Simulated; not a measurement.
# TmN: the cost of one run

Computed with an electronic-structure code (DFT PBE, scalar-relativistic, plane waves, PAW; 4f electrons in the core of a trivalent norm-conserving potential, unless a step's input says otherwise).

### Step 1. The starting structure

It takes space group I4/mmm (No. 139, tetragonal). The conventional cell has a = 3.806 Å, b = 3.806 Å, c = 4.949 Å, α = 90.00°, β = 90.00°, γ = 90.00°. Around Tm (site symmetry 4/mmm) lie 6 N at 2.47 to 2.69 Å. N (site symmetry 4/mmm) is surrounded by 6 Tm at 2.47 to 2.69 Å.

As a file:

```xyz
2
Lattice="-1.9030 1.9030 2.4747 1.9030 -1.9030 2.4747 1.9030 1.9030 -2.4747" Properties=species:S:1:pos:R:3 pbc="T T T"
Tm    0.0000    0.0000    0.0000
N     0.0000    0.0000    2.4747
```

Recipe of the guess: species swapped into a database cell of FeO (I4/mmm, No. 139), with Tm on the Fe sites and N on the O sites. Its size is a rough estimate.

### Step 2. A first look at the guess

input.yaml reads:

```yaml
crystal:
  lattice:
    - [-1.90298294, 1.90298294, 2.47465919]
    - [1.90298294, -1.90298294, 2.47465919]
    - [1.90298294, 1.90298294, -2.47465919]
  atoms:
    - { symbol: Tm, position: [0.0, 0.0, 0.0] }
    - { symbol: "N", position: [0.5, 0.5, 0.0] }
basis:
  ecutwfc: 690
kpoints:
  mp_grid: { grid: [6, 6, 6] }
hamiltonian:
  xc: pbe
  pseudopotentials:
    kind: paw
    paw: { Tm: "pseudopotentials/pbe/nc/lanthanide_3plus/Tm.nc.paw" }
scf:
  occupations: { method: gaussian, width: 0.1 }
  lower_state_search: "off"
output:
  forces: true
  stress: true
  eigenvalues: true
```

The run is started by

```bash
> dft run input.yaml --threads 1 --pin off --max-ram 2560MiB --backend cpu --events-out ev --progress --plain --runs-dir out
```

What time and memory should one allow on 1 thread of Intel Xeon at 2.50GHz (Skylake/Cascade Lake), shared host?

About 3.4 s, with a peak of 0.31 GiB.
